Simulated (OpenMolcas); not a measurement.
# Pt³⁺ among point charges: CASSCF and CASPT2 levels and susceptibility

Aim: the splitting of the states of Pt³⁺ in the field of 6 point charges, its lowest levels with spin-orbit coupling and its magnetic susceptibility.

Method: state-averaged CASSCF and CASPT2, spin-orbit coupling by RASSI with atomic mean-field integrals. Code: OpenMolcas 26.06.

## 1. Starting point

* Species: Pt³⁺ (platinum, Z = 78, 75 electrons)
* Basis: ANO-RCC-VTZP [8s7p5d3f1g], 84 functions
* Scalar Hamiltonian: DKH2, point nucleus
* Inactive shells: 1s 2s 2p 3s 3p 3d 4s 4p 4d 4f 5s 5p
* Active space: 7 electrons in 5 orbitals (5d)
* Some configurations of this space: 5d⁷
* Orbitals: optimised for each spin and parity, averaged over all roots

Outer shells as boxes (Hund's rule):

5d7
```
5d [↑↓][↑↓][↑ ][↑ ][↑ ]
```

The ion sits among 6 point charges of -1.36 e arranged as an octahedron (Oh), 2.01 Å from the ion.

Each step is its own input file, run in one work folder so that later steps find the files of earlier ones. Labels, J, g values, rates, χT and fits are worked out afterwards by a script from the matrices that RASSI stores. The input lists half of the charges; inversion (Group=XYZ) makes the rest.

## 2. One- and two-electron integrals

Input file a.inp:

```
&GATEWAY
Coord
1

Pt 0.0 0.0 0.0
Basis=ANO-RCC-VTZP
Group=XYZ
NoMove
AngMom=0.0 0.0 0.0
AMFI
XField
3 Angstrom 0
2.010000 0.000000 0.000000 -1.360000
0.000000 2.010000 0.000000 -1.360000
0.000000 0.000000 2.010000 -1.360000
&SEWARD
```

Run with:

```
$ OMP_NUM_THREADS=1 MOLCAS_MEM=1689 MOLCAS_PROJECT=a pymolcas a.inp > a.log
```

Output:

```text
Basis set label: PT.ANO-RCC...8S7P5D3F1G.

      Electronic valence basis set:
      ------------------
      Associated Effective Charge  78.000000 au
      Associated Actual Charge     78.000000 au
      Nuclear Model: Point charge

      Shell  nPrim  nBasis  Cartesian Spherical Contaminant
         s      24       8        X
         p      21       7        X
         d      15       5                 X
         f      11       3                 X
         g       4       1                 X
                  Relativistic Douglas-Kroll-Hess integrals:
                    - DKH order of Hamiltonian: 2
                    - DKH order of Properties : 0
                  Atomic mean-field integrals
```

## 3. Reference wave functions, quartets of even parity, 10 roots

Input file a.inp:

```
&RASSCF
FileOrb=start.orb
Symmetry=1
Spin=4
nActEl=7 0 0
Inactive=15 19
Ras2=5 0
CIRoot=10 10 1
SDav=10
CIMx=300
Iter=120 100
PrWF=0.3
OrbListing=Nothing
MaxOrb=0
>>> COPY $Project.JobIph JOB001
```

start.orb holds the contracted functions of the basis, ordered by shell, or the orbitals of the step before.

Output (excerpt; [...] marks lines left out):

```text
[...]
      Number of active orbitals                  5
[...]
      Spin quantum number                      1.5
[...]
      Active orbitals                            5   0
[...]
      Number of CSFs                            10
      Number of root(s) required                10
[...]
      Convergence after  9 iterations
[...]
      Natural orbitals and occupation numbers for root  1
      sym 1:   1.030193   1.969807   1.030193   1.969807   1.000000
      Natural orbitals and occupation numbers for root  2
      sym 1:   1.923401   1.000000   1.076599   1.923401   1.076599
      Natural orbitals and occupation numbers for root  3
      sym 1:   1.000000   1.040715   1.959285   1.040715   1.959285
::    RASSCF root number  1 Total energy: -18400.43272416
::    RASSCF root number  2 Total energy: -18400.43272416
::    RASSCF root number  3 Total energy: -18400.43272416
[...]
::    RASSCF root number  7 Total energy: -18400.37328691
::    RASSCF root number  8 Total energy: -18400.34815445
::    RASSCF root number  9 Total energy: -18400.34815445
::    RASSCF root number 10 Total energy: -18400.34815445
```

## 4. CASSCF: doublets of even parity, 40 roots

Input file a.inp:

```
&RASSCF
FileOrb=start.orb
Symmetry=1
Spin=2
nActEl=7 0 0
Inactive=15 19
Ras2=5 0
CIRoot=40 40 1
SDav=40
CIMx=300
Iter=120 100
PrWF=0.3
OrbListing=Nothing
MaxOrb=0
>>> COPY $Project.JobIph JOB002
```

Output (excerpt; [...] marks lines left out):

```text
[...]
      Number of active orbitals                  5
[...]
      Spin quantum number                      0.5
[...]
      Active orbitals                            5   0
[...]
      Number of CSFs                            40
      Number of root(s) required                40
[...]
      Convergence after  7 iterations
[...]
      Natural orbitals and occupation numbers for root  1
      sym 1:   0.155401   1.924860   1.013118   1.942553   1.964068
      Natural orbitals and occupation numbers for root  2
      sym 1:   1.923586   1.962794   0.155401   1.945101   1.013118
      Natural orbitals and occupation numbers for root  3
      sym 1:   1.939484   1.202135   1.015530   1.048597   1.794253
::    RASSCF root number  1 Total energy: -18400.38238676
::    RASSCF root number  2 Total energy: -18400.38238676
::    RASSCF root number  3 Total energy: -18400.35968865
[...]
::    RASSCF root number 27 Total energy: -18400.29733913
::    RASSCF root number 28 Total energy: -18400.29733913
::    RASSCF root number 29 Total energy: -18400.26539143
::    RASSCF root number 30 Total energy: -18400.26539143
```

## 5. RASSI: spin-orbit coupling between the states

Input file a.inp:

```
&RASSI
NrOfJobIphs=2 10 40
1 2 3 4 5 6 7 8 9 10
1 2 3 4 5 6 7 8 9 10 11 12 13 14 15 16 17 18 19 20 21 22 23 24 25 26 27
28 29 30 31 32 33 34 35 36 37 38 39 40
IphNames
JOB001
JOB002
EJob
SpinOrbit
DIPRint=1.0
SOCoupling=1000.0
Subsets=2
Property=9
'ANGMOM' 1 'ANGMOM' 2 'ANGMOM' 3 'MLTPL  1' 1 'MLTPL  1' 2 'MLTPL  1' 3
'AMFI' 1 'AMFI' 2 'AMFI' 3
SOProperty=3
'ANGMOM' 1 'ANGMOM' 2 'ANGMOM' 3
```

Run with:

```
$ OMP_NUM_THREADS=1 MOLCAS_MEM=1689 MOLCAS_PROJECT=a pymolcas a.inp > a.log
```

Output:

```text
SPIN-FREE ENERGIES:
  (Shifted by EMIN (a.u.) =     -18400.4327241629)

 SF State       Relative EMIN(au)   Rel lowest level(eV)    D:o, cm**(-1)      L_eff

     1             0.0000000000        0.0000000000              0.0000         3.0
     2             0.0000000000        0.0000000000              0.0000         3.0
     3             0.0000000000        0.0000000000              0.0000         3.0
     4             0.0272885633        0.7425596369           5989.1474         3.0
     5             0.0272885633        0.7425596369           5989.1474         3.0
     6             0.0272885633        0.7425596369           5989.1474         3.0
    11             0.0503374018        1.3697504842          11047.7827         4.0
    12             0.0503374018        1.3697504842          11047.7827         4.0
     7             0.0594372532        1.6173700537          13044.9692         3.0
    13             0.0730355114        1.9873975111          16029.4419         4.4
    14             0.0730355114        1.9873975111          16029.4419         4.4
    15             0.0730355114        1.9873975111          16029.4419         4.4
    16             0.0750139910        2.0412346842          16463.6680         3.8
    17             0.0750139910        2.0412346842          16463.6680         3.8
    18             0.0750139910        2.0412346842          16463.6680         3.8
    10             0.0845697089        2.3012590141          18560.9057         1.1
     9             0.0845697089        2.3012590141          18560.9057         1.1
     8             0.0845697089        2.3012590141          18560.9057         1.1
    19             0.0935016567        2.5443096946          20521.2416         4.0
    20             0.0940798980        2.5600444433          20648.1509         2.8
    21             0.0940798980        2.5600444433          20648.1509         2.8
    22             0.0940798980        2.5600444433          20648.1509         2.8
    23             0.1074791337        2.9246562208          23588.9433         4.5
    24             0.1074791337        2.9246562208          23588.9433         4.5
    25             0.1074791337        2.9246562208          23588.9433         4.5
    26             0.1098855367        2.9901377816          24117.0877         4.6
    27             0.1098855367        2.9901377816          24117.0877         4.6
    28             0.1098855367        2.9901377816          24117.0877         4.6
    29             0.1173268503        3.1926262407          25750.2672         4.1
    30             0.1173268503        3.1926262407          25750.2672         4.1
    31             0.1296072651        3.5267933509          28445.5067         3.0
    32             0.1296072651        3.5267933509          28445.5067         3.0
    33             0.1296072651        3.5267933509          28445.5067         3.0
    34             0.1329718939        3.6183495644          29183.9574         4.3
    35             0.1329718939        3.6183495644          29183.9574         4.3
    36             0.1329718939        3.6183495644          29183.9574         4.3
    37             0.1353850328        3.6840144183          29713.5802         3.4
    38             0.1353850328        3.6840144183          29713.5802         3.4
    39             0.1673327332        4.5533556346          36725.2899         3.0
    40             0.1673327332        4.5533556346          36725.2899         3.0
Eigenvalues of complex Hamiltonian:
   -----------------------------------
  (Shifted by EMIN (a.u.) =     -18400.4327241629)

 SO State       Relative EMIN(au)   Rel lowest level(eV)    D:o, cm**(-1)     J-value

     1            -0.0410607546        0.0000000000              0.0000         3.6
     2            -0.0410607546        0.0000000000              0.0000         3.6
     3            -0.0366382035        0.1203437483            970.6378         3.2
     4            -0.0366382035        0.1203437485            970.6378         3.8
     5            -0.0366382035        0.1203437483            970.6378         3.2
     6            -0.0366382035        0.1203437485            970.6378         3.8
     7            -0.0260048084        0.4096931681           3304.3982         3.4
     8            -0.0260048084        0.4096931682           3304.3982         3.4
     9            -0.0260048084        0.4096931682           3304.3982         3.5
    10            -0.0260048084        0.4096931681           3304.3982         3.4
    11             0.0055619836        1.2686693384          10232.5083         2.6
    12             0.0055619836        1.2686693384          10232.5083         2.6
    13             0.0110217213        1.4172363707          11430.7822         2.6
    14             0.0110217213        1.4172363706          11430.7822         2.4
    15             0.0110217213        1.4172363707          11430.7822         2.6
    16             0.0110217213        1.4172363706          11430.7822         2.4
    17             0.0199896180        1.6612652714          13399.0080         2.8
    18             0.0199896180        1.6612652714          13399.0080         2.8
    19             0.0217173378        1.7082789222          13778.1987         2.3
    20             0.0217173378        1.7082789223          13778.1987         2.2
    21             0.0217173378        1.7082789223          13778.1987         2.2
    22             0.0217173378        1.7082789222          13778.1987         2.3
    23             0.0274707286        1.8648366609          15040.9220         2.2
    24             0.0274707286        1.8648366609          15040.9220         2.2
    25             0.0395743298        2.1941924278          17697.3554         2.0
    26             0.0395743298        2.1941924276          17697.3554         1.7
    27             0.0395743298        2.1941924276          17697.3554         1.7
    28             0.0395743298        2.1941924278          17697.3554         2.0
    29             0.0468622127        2.3925058253          19296.8609         3.2
    30             0.0468622127        2.3925058253          19296.8609         3.2
    31             0.0468622127        2.3925058250          19296.8609         3.4
    32             0.0468622127        2.3925058250          19296.8609         3.4
    33             0.0559967477        2.6410691850          21301.6596         3.0
    34             0.0559967477        2.6410691852          21301.6596         3.2
    35             0.0559967477        2.6410691852          21301.6596         3.2
    36             0.0559967477        2.6410691850          21301.6596         3.0
    37             0.0601825891        2.7549717318          22220.3455         2.1
    38             0.0601825891        2.7549717318          22220.3455         2.1
    39             0.0641667878        2.8633873002          23094.7761         2.3
    40             0.0641667878        2.8633873002          23094.7761         2.3
    41             0.0641667878        2.8633873000          23094.7761         2.8
Weights of the five most important spin-orbit-free states for each spin-orbit state.

 SO State  Total energy (au)           Spin-free states, spin, and weights
 -------------------------------------------------------------------------------------------------------
    1        -0.041061       3 1.5  0.2824    1 1.5  0.2824    2 1.5  0.2824   19 0.5  0.0518    5 1.5  0.0202
    2        -0.041061       3 1.5  0.2824    1 1.5  0.2824    2 1.5  0.2824   19 0.5  0.0518    5 1.5  0.0202
    3        -0.036638       3 1.5  0.3193    2 1.5  0.1949    1 1.5  0.1210    6 1.5  0.0859    5 1.5  0.0747
    4        -0.036638       1 1.5  0.2968    2 1.5  0.2290    3 1.5  0.1094    4 1.5  0.0852    5 1.5  0.0766
    5        -0.036638       3 1.5  0.3139    2 1.5  0.1937    1 1.5  0.1276    6 1.5  0.0874    5 1.5  0.0748
    6        -0.036638       1 1.5  0.3015    2 1.5  0.2293    3 1.5  0.1044    4 1.5  0.0860    5 1.5  0.0771
    7        -0.026005       6 1.5  0.1680    2 1.5  0.1418    3 1.5  0.1365    4 1.5  0.1351    1 1.5  0.1287
    8        -0.026005       5 1.5  0.1956    1 1.5  0.1422    3 1.5  0.1350    2 1.5  0.1298    4 1.5  0.0776
    9        -0.026005       5 1.5  0.1969    1 1.5  0.1415    3 1.5  0.1401    2 1.5  0.1254    4 1.5  0.0774
   10        -0.026005       6 1.5  0.1634    2 1.5  0.1456    4 1.5  0.1421    3 1.5  0.1311    1 1.5  0.1303
   11         0.005562       3 1.5  0.2781    2 1.5  0.2781    1 1.5  0.2781    6 1.5  0.0423    4 1.5  0.0423
   12         0.005562       3 1.5  0.2781    2 1.5  0.2781    1 1.5  0.2781    6 1.5  0.0423    4 1.5  0.0423
```

Time for these steps: 13 s (1 thread of Intel Xeon Platinum 8488C (Sapphire Rapids), shared host).

Spin-free states, with their symmetry labels:

```csv
state,degeneracy,E (cm-1),free-ion L (%)
4T1,3,0,F (98)
4T2,3,5989,F (100)
2E,2,11048,G (54)
4A2,1,13045,F (100)
2T1,3,16029,G (64)
2T2,3,16464,G (79)
4T1,3,18561,P (98)
2A1,1,20521,G (100)
2T1,3,20648,P (67)
2T2,3,23589,H (69)
2T1,3,24117,H (74)
2E,2,25750,H (61)
2T2,3,28446,D (73)
2T1,3,29184,H (61)
2E,2,29714,D (45)
2T2,3,36725,F (95)
2T1,3,38313,F (88)
2A2,1,38346,F (100)
2E,2,57194,D (99)
2T2,3,57874,D (94)
```

With spin-orbit coupling:

```
E (cm-1)  Degeneracy  Label  2S+1               g
     0.0           2     Γ6     4  4.90 4.90 4.90
   970.6           4     Γ8     4                
    3304           4     Γ8     4                
   10233           2     Γ7     4  0.96 0.96 0.96
   11431           4     Γ8     4                
   13399           2     Γ6     4  2.93 2.93 2.93
   13778           4     Γ8     4                
   15041           2     Γ7     4  0.51 0.51 0.51
   17697           4     Γ8     4                
   19297           4     Γ8     2                
   21302           4     Γ8     2                
   22220           2     Γ7     4  2.15 2.15 2.15
   23095           4     Γ8     4                
   24498           4     Γ8     4                
   24506           2     Γ6     2  1.97 1.97 1.97
   26641           2     Γ6     2  0.02 0.02 0.02
   27824           2     Γ6     2  0.49 0.49 0.49
   28241           4     Γ8     2                
   28697           2     Γ7     2  0.39 0.39 0.39
   30806           4     Γ8     2                
   31750           4     Γ8     2                
   31853           2     Γ7     2  1.06 1.06 1.06
   32617           2     Γ6     2  2.50 2.50 2.50
   36027           4     Γ8     2
```

Principal g values are given for doublets only; a zero marks a field direction without first-order Zeeman splitting.

Powder χT (cm³ K/mol): 2.26 at 2 K, 2.27 at 5 K, 2.29 at 10 K, 2.33 at 20 K, 2.45 at 50 K, 2.65 at 100 K, 2.84 at 150 K, 3.04 at 200 K, 3.23 at 250 K, 3.41 at 300 K.

A ligand-field fit to the states below 45000 cm-1 gives 10Dq = 6752 cm-1, B = 898 cm-1 and C = 3715 cm-1 (C/B = 4.14), with a deviation of 131 cm-1.

Orbitals of the lowest block (energies include the constant potential of the surroundings):

```csv
shell,space,energy (hartree),mean occupation,⟨r²⟩ (bohr²)
1s,inactive,-2889.4128,2.000,0.000375
2s,inactive,-512.8147,2.000,0.00612
2p,inactive,-446.5808,6.000,0.00512
3s,inactive,-122.3090,2.000,0.0398
3p,inactive,-102.5605,6.000,0.0407
3d,inactive,-80.0543,10.000,0.0340
4s,inactive,-26.9471,2.000,0.195
4p,inactive,-20.3185,6.000,0.220
4d,inactive,-11.8907,10.000,0.253
4f,inactive,-2.5306,14.000,0.317
5s,inactive,-3.5577,2.000,1.04
5p,inactive,-1.6982,6.000,1.36
5d,RAS2,,7.000,2.54
```

(Part 1 of 2 ends here.)
